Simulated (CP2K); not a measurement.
# doublet [SnH2F2]+ at 5 levels

Wanted: a comparison of 5 runs (UPBE0/TZV2P-MOLOPT-PBE0-GTH, AM1, PM3, GFN2-xTB, GFN1-xTB) of doublet [SnH2F2]+. 

Program for the calculation: CP2K 2026.2.

1 further run of the same task is left out (it didn't finish). Runs told in other sessions of the task aren't counted.

## 1. The system as given

[SnH2F2]+ has 5 atoms, charge +1, and is taken as a doublet. SMILES of the parent species: `[F][SnH2][F]`. Geometry: relaxed at PBE0-D4/def2-TZVP. That shape belongs to the parent species and isn't relaxed for this state.

Bond lengths: F1–Sn2 1.909 Å, Sn2–F3 1.909 Å, Sn2–H4 1.692 Å, Sn2–H5 1.692 Å. Angles: F1–Sn2–F3 103.3°, F1–Sn2–H4 107.1°, F1–Sn2–H5 107.1°, F3–Sn2–H4 107.1°, F3–Sn2–H5 107.1°, H4–Sn2–H5 123.6°.

## 2. A single-point energy at UPBE0/TZV2P-MOLOPT-PBE0-GTH (core potential) (run 1)

The input, qs.inp:

```
&GLOBAL
  PROJECT_NAME qs
  RUN_TYPE ENERGY
  PRINT_LEVEL MEDIUM
&END GLOBAL

&FORCE_EVAL
  METHOD QUICKSTEP
  &DFT
    BASIS_SET_FILE_NAME BASIS_MOLOPT_UZH
    BASIS_SET_FILE_NAME BASIS_ADMM_UZH
    POTENTIAL_FILE_NAME POTENTIAL_UZH
    CHARGE 1
    MULTIPLICITY 2
    UNRESTRICTED_KOHN_SHAM T
    &QS
      METHOD GPW
      EPS_DEFAULT 1.0E-10
    &END QS
    &MGRID
      CUTOFF 400
      REL_CUTOFF 50
      NGRIDS 4
    &END MGRID
    &POISSON
      PERIODIC NONE
      POISSON_SOLVER MULTIPOLE
    &END POISSON
    &SCF
      SCF_GUESS ATOMIC
      EPS_SCF 1.0E-06
      MAX_SCF 40
      &OT
        MINIMIZER DIIS
        PRECONDITIONER FULL_ALL
      &END OT
      &OUTER_SCF
        EPS_SCF 1.0E-06
        MAX_SCF 8
      &END OUTER_SCF
    &END SCF
    &XC
      &XC_FUNCTIONAL
        &PBE
          SCALE_X 0.75
          SCALE_C 1.0
        &END PBE
      &END XC_FUNCTIONAL
      &HF
        FRACTION 0.25
        &SCREENING
          EPS_SCHWARZ 1.0E-09
        &END SCREENING
        &MEMORY
          MAX_MEMORY 1050
        &END MEMORY
      &END HF
    &END XC
    &AUXILIARY_DENSITY_MATRIX_METHOD
      ADMM_TYPE ADMMS
      EXCH_CORRECTION_FUNC PBEX
    &END AUXILIARY_DENSITY_MATRIX_METHOD
    &PRINT
      &MOMENTS
        PERIODIC F
        REFERENCE COM
        MAX_MOMENT 1
      &END MOMENTS
      &MO_CUBES
        NLUMO 5
        NHOMO -1
        WRITE_CUBE F
      &END MO_CUBES
      &HIRSHFELD OFF
      &END HIRSHFELD
    &END PRINT
  &END DFT
  &SUBSYS
    &CELL
      ABC 9.8 9.7 9.6
      PERIODIC NONE
    &END CELL
    &COORD
      F      4.380500     4.711900     6.115250
      Sn     4.852900     4.995000     4.287650
      F      3.492800     6.178900     3.661450
      H      4.636600     3.521100     3.484750
      H      6.307200     5.860300     4.278850
    &END COORD
    &KIND F
      BASIS_SET ORB TZV2P-MOLOPT-PBE0-GTH-q7
      BASIS_SET AUX_FIT admm-tzp-q7
      POTENTIAL GTH-PBE0-q7
    &END KIND
    &KIND Sn
      BASIS_SET ORB TZV2P-MOLOPT-PBE0-GTH-q4
      BASIS_SET AUX_FIT admm-tzp-q4
      POTENTIAL GTH-PBE0-q4
    &END KIND
    &KIND H
      BASIS_SET ORB TZV2P-MOLOPT-PBE0-GTH-q1
      BASIS_SET AUX_FIT admm-tzp-q1
      POTENTIAL GTH-PBE0-q1
    &END KIND
  &END SUBSYS
&END FORCE_EVAL
```

Started as:

```bash
$ OMP_NUM_THREADS=1 cp2k.psmp qs.inp > qs.out
```

The program printed:

```text
CP2K| version string:                                       CP2K version 2026.2
[...]
 GLOBAL| Method name                                                        CP2K
[...]
 GLOBAL| Run type                                                         ENERGY
[...]
 DFT| Spin unrestricted (spin-polarized) Kohn-Sham calculation               UKS
 DFT| Multiplicity                                                             2
[...]
 DFT| Charge                                                                   1
[...]
 FUNCTIONAL| PBE:
 QS| Method:                                                                 GPW
[...]
 QS| Density cutoff [a.u.]:                                                200.0
[...]
 QS| Relative density cutoff [a.u.]:                                        25.0
[...]
                             - Atoms:                                          5
[...]
                             - Spherical basis functions:                    115
[...]
 Number of electrons:                                                         10
[...]
     1 OT DIIS     0.15E+00    5.3     0.08694313       -50.5940225937 -5.06E+01
[...]
    10 OT DIIS     0.15E+00    5.0     0.00000043       -52.6223260297 -1.06E-09
  *** SCF run converged in    10 steps ***
[...]
  Overlap energy of the core charge distribution:               0.00000143513179
  Self energy of the core charge distribution:               -141.49482615044101
  Core Hamiltonian energy:                                     38.40564236215549
  Hartree energy:                                              61.08743380474885
  Exchange-correlation energy:                                 -8.17182556113289
  Hartree-Fock Exchange energy:                                -2.44875192016507
  Total energy:                                               -52.62232602970283
[...]
                     Mulliken Population Analysis
 #  Atom  Element  Kind  Atomic population (alpha,beta) Net charge  Spin moment
       1     F        1         3.785208     3.571518    -0.356725     0.213690
       2     Sn       2         1.285241     1.298510     1.416249    -0.013270
       3     F        1         3.784503     3.573986    -0.358489     0.210517
       4     H        3         0.572655     0.278040     0.149305     0.294615
       5     H        3         0.572394     0.277945     0.149661     0.294449
 # Total charge and spin       10.000000     9.000000     1.000000     1.000000
[...]
  Dipole moment [Debye]
    X=  0.3610375E+01 Y= -0.1782299E+01 Z= -0.2356996E+01  Total=      4.6654933
[...]
 WARNING : did not converge in ot_eigensolver
 number of iterations          299  exceeded maximum
 current gradient / target gradient   2.3528613525848716E-004  /    1.0000000000000001E-005
[...]
 WARNING : did not converge in ot_eigensolver
 number of iterations          299  exceeded maximum
 current gradient / target gradient   3.4108110124489655E-004  /    1.0000000000000001E-005
[...]
 HOMO - LUMO gap [eV] :    2.233248
 ENERGY| Total FORCE_EVAL ( QS ) energy [hartree]            -52.622326029702833
[...]
```

Wall time 4.1 min (1 thread of Intel Xeon 6975P-C (Granite Rapids), shared host); peak memory 1.2 GiB.

## 3. The energy at AM1 (run 2)

The input, molecule.inp:

```
&global
  project_name molecule
  run_type ENERGY
  print_level MEDIUM
&end global

&force_eval
  method Quickstep
  &dft
    charge 1
    multiplicity 2
    spin_polarized T
    &qs
      method AM1
      eps_default 1.0E-10
      &se
        &coulomb
          cutoff [angstrom] 50
          rc_range [angstrom] 0
        &end coulomb
        &exchange
          cutoff [angstrom] 50
          rc_range [angstrom] 0
        &end exchange
      &end se
    &end qs
    &poisson
      periodic NONE
      poisson_solver ANALYTIC
    &end poisson
    &scf
      scf_guess ATOMIC
      eps_scf 1.0E-06
      max_scf 40
      &ot
        minimizer DIIS
        preconditioner FULL_ALL
      &end ot
      &outer_scf
        eps_scf 1.0E-06
        max_scf 10
      &end outer_scf
    &end scf
    ! extra output
    &print
      &moments
        periodic F
        reference COM
        max_moment 1
      &end moments
      &mo_cubes
        nlumo 1
        nhomo -1
        write_cube F
      &end mo_cubes
      &hirshfeld OFF
      &end hirshfeld
    &end print
  &end dft
  &subsys
    &cell
      abc 18.8 18.7 18.6
      periodic NONE
    &end cell
    &coord
      F     -0.343500    -0.356300     1.741400
      Sn     0.128900    -0.073200    -0.086200
      F     -1.231200     1.110700    -0.712400
      H     -0.087400    -1.547100    -0.889100
      H      1.583200     0.792100    -0.095000
    &end coord
    &topology
      &center_coordinates
      &end center_coordinates
    &end topology
  &end subsys
&end force_eval
```

Started as:

```bash
$ OMP_NUM_THREADS=1 cp2k.psmp -i molecule.inp -o molecule.out
```

The program printed:

```text
CP2K| version string:                                       CP2K version 2026.2
[...]
 GLOBAL| Method name                                                        CP2K
[...]
 GLOBAL| Run type                                                         ENERGY
[...]
                             - Atoms:                                          5
[...]
                             - Spherical basis functions:                     14
[...]
 Number of electrons:                                                         10
[...]
     1 OT DIIS     0.15E+00    0.0     0.15476897       -37.5282999960 -3.75E+01
[...]
    29 OT DIIS     0.15E+00    0.0     0.00000095       -39.2514913678 -1.08E-09
  *** SCF run converged in    29 steps ***
  Core-core repulsion energy [eV]:                            791.90949560745935
  Core Hamiltonian energy [eV]:                             -1790.55078570121395
  Two-electron integral energy [eV]:                         -138.89221691631784
  Electronic energy [eV]:                                   -1859.99689415937269
  Total energy [eV]:                                        -1068.08739855191357
  Atomic reference energy [eV]:                              1077.35067056653202
  Heat of formation [kcal/mol]:                               213.61614429777134
[...]
 SE_DIPOLE| Moment [Debye]         -3.79243380       1.86317949       2.48872749
 SE_DIPOLE| Derivative [a.u.]       0.00000000       0.00000000       0.00000000
 *** WARNING in qs_scf_post_se.F:140 :: Printing of MO cube files not ***
 *** implemented for Semi-Empirical method.                           ***
 ENERGY| Total FORCE_EVAL ( QS ) energy [hartree]            -39.251491367814765
[...]
```

Run time: 1.4 s. Hardware: 1 thread of Intel Xeon 6975P-C (Granite Rapids), shared host; peak memory 0.19 GiB.

## 4. The energy at PM3 (run 3)

The input, calc.inp:

```
&GLOBAL
  PROJECT calc
  RUN_TYPE ENERGY
  PRINT_LEVEL MEDIUM
&END GLOBAL

&FORCE_EVAL
  METHOD QUICKSTEP
  &DFT
    CHARGE 1
    MULTIPLICITY 2
    SPIN_POLARIZED T
    &QS
      METHOD PM3
      EPS_DEFAULT 1.0E-10
      &SE
        &COULOMB
          CUTOFF [angstrom] 50
          RC_RANGE [angstrom] 0
        &END COULOMB
        &EXCHANGE
          CUTOFF [angstrom] 50
          RC_RANGE [angstrom] 0
        &END EXCHANGE
      &END SE
    &END QS
    &POISSON
      PERIODIC NONE
      POISSON_SOLVER ANALYTIC
    &END POISSON
    &SCF
      SCF_GUESS ATOMIC
      EPS_SCF 1.0E-07
      MAX_SCF 100
      ADDED_MOS 4
      &DIAGONALIZATION
        ALGORITHM STANDARD
      &END DIAGONALIZATION
      &MIXING
        METHOD DIRECT_P_MIXING
        ALPHA 0.4
      &END MIXING
    &END SCF
    &PRINT
      &MOMENTS
        PERIODIC F
        REFERENCE COM
        MAX_MOMENT 1
      &END MOMENTS
      &MO ON
        ENERGIES T
        OCCUPATION_NUMBERS T
        NDIGITS 6
        &EACH
          QS_SCF 0
        &END EACH
        ADD_LAST NUMERIC
      &END MO
      &HIRSHFELD OFF
      &END HIRSHFELD
    &END PRINT
  &END DFT
  &SUBSYS
    &CELL
      ABC [angstrom] 12.8 12.7 12.6
      PERIODIC NONE
    &END CELL
    &COORD
      F     -0.343500    -0.356300     1.741400
      Sn     0.128900    -0.073200    -0.086200
      F     -1.231200     1.110700    -0.712400
      H     -0.087400    -1.547100    -0.889100
      H      1.583200     0.792100    -0.095000
    &END COORD
    &TOPOLOGY
      &CENTER_COORDINATES
      &END CENTER_COORDINATES
    &END TOPOLOGY
  &END SUBSYS
&END FORCE_EVAL
```

Started as:

```bash
$ OMP_NUM_THREADS=1 cp2k.psmp -i calc.inp > calc.out 2>&1
```

The program printed:

```text
CP2K| version string:                                       CP2K version 2026.2
[...]
 GLOBAL| Method name                                                        CP2K
[...]
 GLOBAL| Run type                                                         ENERGY
[...]
                             - Atoms:                                          5
[...]
                             - Spherical basis functions:                     14
[...]
 Number of electrons:                                                         10
[...]
     1 P_Mix/Diag. 0.40E+00    0.0     0.38975373       -33.8695760282 -3.39E+01
[...]
    20 DIIS/Diag.  0.25E-06    0.0     0.00000009       -36.0462501648 -1.66E-12
  *** SCF run converged in    20 steps ***
  Core-core repulsion energy [eV]:                            756.83971569611322
  Core Hamiltonian energy [eV]:                             -1687.46218133397701
  Two-electron integral energy [eV]:                         -100.49176837023880
  Electronic energy [eV]:                                   -1737.70806551909641
  Total energy [eV]:                                         -980.86834982298330
  Atomic reference energy [eV]:                               989.35665556653191
  Heat of formation [kcal/mol]:                               195.74499611972396
[...]
 SE_DIPOLE| Moment [Debye]         -3.72276812       1.83019471       2.44070209
 SE_DIPOLE| Derivative [a.u.]       0.00000000       0.00000000       0.00000000
 ENERGY| Total FORCE_EVAL ( QS ) energy [hartree]            -36.046250164768942
[...]
```

Wall time 0.78 s (1 thread of Intel Xeon 6975P-C (Granite Rapids), shared host); peak memory 0.19 GiB.

Run 4 isn't shown in full; the table further down has it.

## 5. A single-point energy at GFN1-xTB (run 5)

The input, molecule.xyz:

```xyz
5

F     -0.343500    -0.356300     1.741400
Sn     0.128900    -0.073200    -0.086200
F     -1.231200     1.110700    -0.712400
H     -0.087400    -1.547100    -0.889100
H      1.583200     0.792100    -0.095000
```

The input, mol.inp:

```
&GLOBAL
 PROJECT mol
 RUN_TYPE ENERGY
 PRINT_LEVEL MEDIUM
&END GLOBAL
&FORCE_EVAL
 METHOD Quickstep
 &DFT
  CHARGE 1
  MULTIPLICITY 2
  UKS T
  &QS
   METHOD XTB
   EPS_DEFAULT 1.0E-10
   &XTB
    GFN_TYPE 1
    CHECK_ATOMIC_CHARGES F
   &END XTB
  &END QS
  &POISSON
   PERIODIC NONE
   POISSON_SOLVER ANALYTIC
  &END POISSON
  &SCF
   SCF_GUESS ATOMIC
   EPS_SCF 1.0E-07
   MAX_SCF 40
   &OT
    MINIMIZER CG
    PRECONDITIONER FULL_SINGLE_INVERSE
   &END OT
   &OUTER_SCF
    EPS_SCF 1.0E-07
    MAX_SCF 10
   &END OUTER_SCF
  &END SCF
  &PRINT
   &MOMENTS
    PERIODIC F
    REFERENCE COM
    MAX_MOMENT 1
   &END MOMENTS
   &MO_CUBES
    NLUMO 3
    NHOMO -1
    WRITE_CUBE F
   &END MO_CUBES
   &HIRSHFELD OFF
   &END HIRSHFELD
  &END PRINT
 &END DFT
 &SUBSYS
  &CELL
   ABC 18.8 18.7 18.6
   PERIODIC NONE
  &END CELL
  &TOPOLOGY
   COORD_FILE_NAME molecule.xyz
   COORD_FILE_FORMAT XYZ
   &CENTER_COORDINATES
   &END CENTER_COORDINATES
  &END TOPOLOGY
 &END SUBSYS
&END FORCE_EVAL
```

Started as:

```bash
$ OMP_NUM_THREADS=1 cp2k.psmp -i mol.inp -o mol.out
```

The program printed:

```text
CP2K| version string:                                       CP2K version 2026.2
[...]
 GLOBAL| Method name                                                        CP2K
[...]
 GLOBAL| Run type                                                         ENERGY
[...]
                             - Atoms:                                          5
[...]
                             - Spherical basis functions:                     21
[...]
 Number of electrons:                                                         10
[...]
     1 OT CG       0.80E-01    0.0     0.07201164       -13.0155088468 -1.30E+01
[...]
    28 OT CG       0.15E+00    0.0     0.00000008       -13.2329372752 -4.62E-13
  *** SCF run converged in    28 steps ***
[...]
 TB_DIPOLE| Moment [Debye]          4.29716631      -2.11242988      -2.81738028
 TB_DIPOLE| Derivative [a.u.]       0.00000000       0.00000000       0.00000000
[...]
 ENERGY| Total FORCE_EVAL ( QS ) energy [hartree]            -13.232937275223838
[...]
```

Wall time 1.2 s (1 thread of Intel Xeon 6975P-C (Granite Rapids), shared host); peak memory 0.2 GiB.

## 6. The series

| run | level | core potential | scheme | energy (Eh) | HOMO energy (eV) | LUMO energy (eV) | wall time |
| --- | --- | --- | --- | --- | --- | --- | --- |
| 1 | UPBE0/TZV2P-MOLOPT-PBE0-GTH (core potential) | GTH-PBE0 | GPW | -52.622326 | -16.88 | -14.65 | 4.1 min |
| 2 | AM1 | – | – | -39.251491 | – | – | 1.4 s |
| 3 | PM3 | – | – | -36.046250 | -19.20 | -11.81 | 0.78 s |
| 4 | GFN2-xTB | – | – | -12.015236 | -19.84 | -19.52 | 0.88 s |
| 5 | GFN1-xTB | – | – | -13.232937 | -20.57 | – | 1.2 s |

## 7. Outcome

```
                                 quantity         value
                      run 5: total energy  -13.23294 Eh
run 5: HOMO energy (highest over α and β)     -20.57 eV
                 run 5: dispersion energy  -2.15 kJ/mol
```

What this shows: Force-field and semi-empirical energies have zeros of their own, so their totals don't compare. All runs together took 4.2 min, the longest 4.1 min.
